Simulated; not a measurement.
# Ge6H: the cost of one run

Program: an electronic-structure code. Level of theory: DFT PBE, scalar-relativistic, plane waves, PAW. These are calculated values, not measurements.

2 further runs of the same task are left out: 2 set aside as unsound or not needed.

## (1) The starting structure

Symmetry: Pm, No. 6, monoclinic system. Conventional cell: a = 5.762 Å, b = 4.074 Å, c = 19.524 Å, α = 90.00°, β = 90.00°, γ = 90.00°. Ge (site symmetry m) is surrounded by 3 Ge at 2.49 Å. Around Ge (site symmetry m) lie 4 Ge at 2.49 Å. Around Ge (site symmetry m) lie 2 H at 2.38 Å and 3 Ge at 2.45 to 2.49 Å. Ge (site symmetry m) has 1 H at 1.83 Å as nearest neighbours. Around H (site symmetry m) lie 3 Ge at 1.83 to 2.38 Å.

Structure file:

```cif
data_structure
_symmetry_space_group_name_H-M 'Pm'
_symmetry_Int_Tables_number 6
_cell_length_a 5.7616
_cell_length_b 4.0741
_cell_length_c 19.5242
_cell_angle_alpha 90.000
_cell_angle_beta 90.000
_cell_angle_gamma 90.000
_cell_volume 458.29
loop_
_atom_site_label
_atom_site_type_symbol
_atom_site_symmetry_multiplicity
_atom_site_Wyckoff_symbol
_atom_site_fract_x
_atom_site_fract_y
_atom_site_fract_z
_atom_site_occupancy
Ge1 Ge 1 b 0.00000 0.50000 0.20487 1
Ge2 Ge 1 a 0.25000 0.00000 0.20487 1
Ge3 Ge 1 a 0.50052 0.00000 0.30874 1
Ge4 Ge 1 b 0.74948 0.50000 0.30874 1
Ge5 Ge 1 b 0.00692 0.50000 0.41099 1
Ge6 Ge 1 a 0.24308 0.00000 0.41099 1
H1 H 1 a 0.00692 0.00000 0.47365 1
```

This is the geometry of the first run shown, built on a cell relaxed beforehand with the same method.

## (2) The scan

Atoms count from 1 in the order of the input.

H is moved over the surface cell; relaxed at each place: the height of the adsorbate's atoms; substrate rigid; the origin of the map has the adsorbate above Ge5.

The axes are (1) position of H7 along the first surface vector, from above Ge5: 6 values from 0.000 to 0.833, periodic; (2) position of H7 along the second surface vector, from above Ge5: 6 values from 0.000 to 0.833, periodic.

Relaxed at each point: the height of the adsorbate's atoms; substrate rigid. Points are written as (first, second).

The two vectors of the plane (Å): (4.074, 0.000, 0.000); (0.000, 5.762, 0.000).

## (3) Point (3/6, 0/6) of the map's two axes

The input, input.yaml:

```yaml
crystal:
  lattice:
    - [4.0740542216, 0.0, 0.0]
    - [0.0, 5.761582734, 0.0]
    - [0.0, 0.0, 19.5242196567]
  atoms:
    - { symbol: Ge, position: [0.5, 0.0, 0.204873745] }
    - { symbol: Ge, position: [0.0, 0.25, 0.204873745] }
    - { symbol: Ge, position: [0.0, 0.500515658, 0.3087424243] }
    - { symbol: Ge, position: [0.5, 0.749484342, 0.3087424243] }
    - { symbol: Ge, position: [0.5, 0.0069199668, 0.410987983] }
    - { symbol: Ge, position: [0.0, 0.2430800332, 0.410987983] }
    - { symbol: H, position: [1.0, 0.0069199668, 0.4736484186] }
basis:
  ecutwfc: 420
kpoints:
  mp_grid: { grid: [7, 5, 1] }
hamiltonian:
  xc: pbe
  pseudopotentials: { kind: paw, paw: { folder: soft_1 } }
scf:
  occupations: { method: gaussian, width: 0.1 }
output:
  forces: true
  eigenvalues: true
relax:
  adjacent_minimum: "off"
  f_tol: 0.025
  max_steps: 16
  constraints: [{ sites: [0, 1, 2, 3, 4, 5] }, { sites: [6], fix: xy }]
efield:
  axis: 3
  dipole_correction: true
  ramp_width: 0.04
```

Started as:

```bash
dft run input.yaml --threads 4 --pin off --max-ram 12288MiB --backend cpu --events-out ev --progress --plain --runs-dir out
```

**Question.** How long does this run take on 4 threads of Arm Neoverse V1, shared host, and how much memory does it need?

About 26 s, with a peak of 0.89 GiB.
